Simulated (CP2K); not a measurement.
# PM6 run of CH4ClGeI (SMILES [CH3][GeH]([Cl])[I])

What is the vertical singlet–triplet gap of CH4ClGeI at PM6? 

Program for the calculation: CP2K 2026.2.

2 further runs of the same task are left out: 1 that didn't finish, 1 set aside as unsound or not needed.

### 1 The system as given

CH4ClGeI has 8 atoms, charge 0, and is taken as a singlet. SMILES: `[CH3][GeH]([Cl])[I]`. Geometry: a rough force-field guess.

Bond lengths: C1–Ge2 1.893 Å, Ge2–Cl3 2.133 Å, Ge2–I4 2.471 Å, C1–H5 1.095 Å, C1–H6 1.118 Å, C1–H7 1.142 Å, Ge2–H8 1.563 Å. Some angles: C1–Ge2–Cl3 108.1°, C1–Ge2–I4 110.9°, Cl3–Ge2–I4 108.5°, C1–Ge2–H8 109.5°, Cl3–Ge2–H8 108.4°, I4–Ge2–H8 111.3°, Ge2–C1–H5 112.5°, Ge2–C1–H6 113.8°, Ge2–C1–H7 110.1°, H5–C1–H6 109.4°.

### 2 Energy and forces at PM6

File gas.inp:

```
&FORCE_EVAL
  METHOD Quickstep
  &DFT
    CHARGE 0
    MULTIPLICITY 1
    &QS
      METHOD PM6
      EPS_DEFAULT 1.0E-10
      &SE
        &COULOMB
          CUTOFF [angstrom] 50
          RC_RANGE [angstrom] 0
        &END
        &EXCHANGE
          CUTOFF [angstrom] 50
          RC_RANGE [angstrom] 0
        &END
      &END
    &END
    &POISSON
      PERIODIC NONE
      POISSON_SOLVER ANALYTIC
    &END
    &SCF
      SCF_GUESS ATOMIC
      EPS_SCF 1.0E-06
      MAX_SCF 100
      ADDED_MOS 2
      &DIAGONALIZATION
        ALGORITHM STANDARD
      &END
      &MIXING
        METHOD DIRECT_P_MIXING
        ALPHA 0.4
      &END
    &END
    &PRINT
      &MOMENTS
        PERIODIC F
        REFERENCE COM
        MAX_MOMENT 1
      &END
      &MO ON
        ENERGIES T
        OCCUPATION_NUMBERS T
        NDIGITS 6
        &EACH
          QS_SCF 0
        &END
        ADD_LAST NUMERIC
      &END
      &HIRSHFELD OFF
      &END
    &END
  &END
  ! structure
  &SUBSYS
    ! vacuum box
    &CELL
      ABC [angstrom] 11.5 12.1 11
      PERIODIC NONE
    &END
    &COORD
      C     -0.225100     1.006700     0.132900
      Ge     0.278700    -0.776400    -0.252900
      Cl     2.025700    -1.232000     0.883600
      I     -1.507700    -2.357600     0.390100
      H     -0.492200     1.148900     1.185600
      H      0.540600     1.766300    -0.161400
      H     -1.157200     1.289800    -0.463100
      H      0.629200    -0.902700    -1.770700
    &END
    &TOPOLOGY
      &CENTER_COORDINATES
      &END
    &END
  &END
  ! extra output
  &PRINT
    &FORCES ON
    &END
  &END
&END
&GLOBAL
  PROJECT gas
  RUN_TYPE ENERGY_FORCE
  PRINT_LEVEL MEDIUM
&END
```

On the command line:

```bash
$ OMP_NUM_THREADS=1 cp2k.psmp gas.inp > gas.out
```

Log, shortened:

```text
CP2K| version string:                                       CP2K version 2026.2
[...]
 GLOBAL| Method name                                                        CP2K
[...]
 GLOBAL| Run type                                                   ENERGY_FORCE
[...]
                             - Atoms:                                          8
[...]
                             - Spherical basis functions:                     30
[...]
 Number of electrons:                                                         26
[...]
     1 P_Mix/Diag. 0.40E+00    0.0     0.80678885       -24.1281320387 -2.41E+01
[...]
    16 DIIS/Diag.  0.91E-07    0.0     0.00000022       -28.0080440839 -5.43E-12
  *** SCF run converged in    16 steps ***
  Core-core repulsion energy [eV]:                           1253.56846141479741
  Core Hamiltonian energy [eV]:                             -1222.52593424438078
  Two-electron integral energy [eV]:                        -1586.36033161578484
  Electronic energy [eV]:                                   -2015.70610005227354
  Total energy [eV]:                                         -762.13763863747602
  Atomic reference energy [eV]:                               760.59277277106139
  Heat of formation [kcal/mol]:                               -35.62545602892089
[...]
 SE_DIPOLE| Moment [Debye]          0.72804578      -2.20149756       1.99512244
 SE_DIPOLE| Derivative [a.u.]       0.00000000       0.00000000       0.00000000
 ENERGY| Total FORCE_EVAL ( QS ) energy [hartree]            -28.008044083867858
 FORCES| Atomic forces [hartree/bohr]
 FORCES|   Atom     x               y               z               |f|
 FORCES|      1 -1.44277684E-02  1.57607423E-02 -1.32605672E-02   2.51476468E-02
 FORCES|      2  5.99074272E-03  1.04778452E-03 -2.67631693E-02   2.74454747E-02
 FORCES|      3  9.59499467E-03  8.24822189E-05  3.70721712E-03   1.02866022E-02
 FORCES|      4 -1.05656241E-02 -7.94355126E-03  2.41312917E-03   1.34370983E-02
 FORCES|      5  2.13699662E-03  2.92928011E-03  6.27533409E-04   3.67984167E-03
 FORCES|      6 -5.54098593E-03 -7.74564942E-03  5.73249045E-03   1.11157122E-02
 FORCES|      7  1.44747147E-02 -3.41036316E-03  1.05936009E-02   1.82584863E-02
 FORCES|      8 -1.66307034E-03 -7.20725277E-04  1.69497655E-02   1.70464013E-02
 FORCES| Sum     2.49800181E-16 -2.01227923E-16 -2.08166817E-16
 FORCES| Total atomic force                                       3.82395386E-16
[...]
```

It took 0.91 s on 1 thread of Intel Xeon 6975P-C (Granite Rapids), shared host; peak memory 0.19 GiB.

### 3 The triplet

File calc.inp:

```
&FORCE_EVAL
   METHOD QS
   &DFT
      MULTIPLICITY 3
      UNRESTRICTED_KOHN_SHAM T
      &QS
         METHOD PM6
         EPS_DEFAULT 1.0E-10
         &SE
            &COULOMB
               CUTOFF [angstrom] 50
               RC_RANGE [angstrom] 0
            &END COULOMB
            &EXCHANGE
               CUTOFF [angstrom] 50
               RC_RANGE [angstrom] 0
            &END EXCHANGE
         &END SE
      &END QS
      &POISSON
         PERIODIC NONE
         POISSON_SOLVER ANALYTIC
      &END POISSON
      &SCF
         SCF_GUESS ATOMIC
         EPS_SCF 1.0E-06
         MAX_SCF 30
         &OT
            MINIMIZER CG
            PRECONDITIONER FULL_SINGLE_INVERSE
         &END OT
         &OUTER_SCF
            EPS_SCF 1.0E-06
            MAX_SCF 10
         &END OUTER_SCF
      &END SCF
      &PRINT
         &MOMENTS
            PERIODIC F
            REFERENCE COM
            MAX_MOMENT 1
         &END MOMENTS
         &MO_CUBES
            NLUMO 5
            NHOMO -1
            WRITE_CUBE F
         &END MO_CUBES
         &HIRSHFELD OFF
         &END HIRSHFELD
      &END PRINT
   &END DFT
   &SUBSYS
      &CELL
         ABC 11.5 12.1 11
         PERIODIC NONE
      &END CELL
      &COORD
         C     -0.225100     1.006700     0.132900
         Ge     0.278700    -0.776400    -0.252900
         Cl     2.025700    -1.232000     0.883600
         I     -1.507700    -2.357600     0.390100
         H     -0.492200     1.148900     1.185600
         H      0.540600     1.766300    -0.161400
         H     -1.157200     1.289800    -0.463100
         H      0.629200    -0.902700    -1.770700
      &END COORD
      &TOPOLOGY
         &CENTER_COORDINATES
         &END CENTER_COORDINATES
      &END TOPOLOGY
   &END SUBSYS
   &PRINT
      &FORCES ON
      &END FORCES
   &END PRINT
&END FORCE_EVAL
&GLOBAL
   PROJECT_NAME calc
   RUN_TYPE ENERGY_FORCE
   PRINT_LEVEL MEDIUM
&END GLOBAL
```

On the command line:

```bash
$ OMP_NUM_THREADS=1 cp2k.psmp -i calc.inp > calc.out 2>&1
```

Log, shortened:

```text
CP2K| version string:                                       CP2K version 2026.2
[...]
 GLOBAL| Method name                                                        CP2K
[...]
 GLOBAL| Run type                                                   ENERGY_FORCE
[...]
                             - Atoms:                                          8
[...]
                             - Spherical basis functions:                     30
[...]
 Number of electrons:                                                         14
[...]
     1 OT CG       0.80E-01    0.0     0.11454880       -24.8016656398 -2.48E+01
[...]
    25 OT CG       0.78E+00    0.0     0.00000091       -27.9315356134 -7.09E-10
  *** SCF run converged in    25 steps ***
  Core-core repulsion energy [eV]:                           1253.56846141479741
  Core Hamiltonian energy [eV]:                             -1200.20555494956625
  Two-electron integral energy [eV]:                        -1626.83728749059424
  Electronic energy [eV]:                                   -2013.62419869486303
  Total energy [eV]:                                         -760.05573728006596
  Atomic reference energy [eV]:                               760.59277277106139
  Heat of formation [kcal/mol]:                                12.38433360873705
[...]
 *** WARNING in qs_scf_post_se.F:140 :: Printing of MO cube files not ***
 *** implemented for Semi-Empirical method.                           ***
 ENERGY| Total FORCE_EVAL ( QS ) energy [hartree]            -27.931535613615090
 FORCES| Atomic forces [hartree/bohr]
 FORCES|   Atom     x               y               z               |f|
 FORCES|      1 -1.88646364E-02  2.34327081E-02 -1.06287349E-02   3.19051143E-02
 FORCES|      2  2.04476818E-02  7.01250413E-03 -2.89365709E-02   3.61193582E-02
 FORCES|      3  7.05067473E-03 -1.07535674E-04  2.63170304E-03   7.52658216E-03
 FORCES|      4 -2.03674265E-02 -1.72129309E-02  6.11687079E-03   2.73593340E-02
 FORCES|      5  3.47039267E-03  1.68981326E-03 -1.28236560E-04   3.86206406E-03
 FORCES|      6 -4.83811633E-03 -9.33811385E-03  5.38707996E-03   1.18164449E-02
 FORCES|      7  1.51808925E-02 -4.63260107E-03  9.70674514E-03   1.86048754E-02
 FORCES|      8 -2.07946243E-03 -8.43844042E-04  1.58511434E-02   1.60092156E-02
 FORCES| Sum     2.77555756E-17 -2.70616862E-16  1.80411242E-16
 FORCES| Total atomic force                                       3.26423152E-16
[...]
```

Run time: 2.2 s. Hardware: 1 thread of Intel Xeon 6975P-C (Granite Rapids), shared host; peak memory 0.18 GiB.

### 4 Outcome

At PM6:

| quantity | value |
| --- | --- |
| singlet: total energy | -28.00804 Eh |
| singlet: dipole moment | 3.06 D |
| singlet: HOMO energy | -9.95 eV |
| singlet: LUMO energy | -1.71 eV |
| singlet: HOMO–LUMO gap | 8.24 eV |
| singlet: heat of formation at this unrelaxed shape | -35.6 kcal/mol |
| singlet: largest force on an atom | 1.411 eV/Å |
| triplet: total energy | -27.93154 Eh |
| triplet: dipole moment | 4.00 D |
| triplet: heat of formation at this unrelaxed shape | 12.4 kcal/mol |
| triplet: largest force on an atom | 1.857 eV/Å |
| vertical energy of the triplet above the singlet | 2.082 eV |

In words: At this shape the triplet lies 2.08 eV (201 kJ/mol) above the singlet. The largest force (singlet) is 1.41 eV/Å: the shape isn't a stationary point for this species at this level.
